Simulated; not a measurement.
**Sb3Au: the cell at several levels of theory**

Aim: relax the published phase of Sb3Au (Im-3m) with PBE and r2SCAN and see how far the functionals disagree on the cell.

The runs shown are made with an electronic-structure code. PAW datasets, plane waves, zero pressure. Computed at 0 K without zero-point motion; spin polarisation is off.

## (1) Starting point

It is cubic, Im-3m (No. 229); a = 6.080 Å in the conventional setting, 28.09 Å³ an atom. Near Sb stand 4 Sb at 3.04 Å and 2 Au at 3.04 Å; near Au stand 6 Sb at 3.04 Å.

As a file:

```cif
data_structure
_symmetry_space_group_name_H-M 'Im-3m'
_symmetry_Int_Tables_number 229
_cell_length_a 6.0800
_cell_length_b 6.0800
_cell_length_c 6.0800
_cell_angle_alpha 90.000
_cell_angle_beta 90.000
_cell_angle_gamma 90.000
_cell_volume 224.76
loop_
_atom_site_label
_atom_site_type_symbol
_atom_site_symmetry_multiplicity
_atom_site_Wyckoff_symbol
_atom_site_fract_x
_atom_site_fract_y
_atom_site_fract_z
_atom_site_occupancy
Sb1 Sb 6 b 0.50000 0.00000 0.00000 1
Au1 Au 2 a 0.00000 0.00000 0.00000 1
```

## (2) Relaxation with PBE

The input, input.yaml:

```yaml
crystal:
  lattice:
    - [-3.04, 3.04, 3.04]
    - [3.04, -3.04, 3.04]
    - [3.04, 3.04, -3.04]
  atoms:
    - { symbol: Sb, position: [0.0, 0.5, 0.5] }
    - { symbol: Sb, position: [0.5, 0.0, 0.5] }
    - { symbol: Sb, position: [0.5, 0.5, 0.0] }
    - { symbol: Au, position: [0.0, 0.0, 0.0] }
kpoints:
  mp_grid: { grid: [6, 6, 6] }
hamiltonian:
  xc: pbe
scf:
  occupations: { method: fermi_dirac, width: 0.02 }
relax:
  f_tol: 0.005
  cell: {}
```

On the command line:

```bash
dft run input.yaml --threads 2 --pin off --max-ram 2211MiB --backend cpu --events-out ev --progress --plain --runs-dir out
```

The runs that follow: Relaxing with r2SCAN.

What does the calculation give? Wanted: for each run, a; volume; space group; SCF geometries.

The runs gave:

| level | a (Å) | volume (Å³/atom) | space group | SCF geometries |
| --- | --- | --- | --- | --- |
| PBE | 5.959 | 26.450 | Im-3m | 5 |
| r2SCAN | 5.911 | 25.819 | Im-3m | 5 |

In words: From the start to the first minimum the volume moved by -5.9 %. The volume runs from r2SCAN (least) to PBE (most), a spread of 2.4 %, or 0.8 % in length if all axes shared it alike.

Wall times with 4 atoms in the input: PBE relaxation, 17 s; r2SCAN relaxation, 44 s. They ran on 2 threads (processor not recorded). Each time covers all that its run computed. The program was a development build.
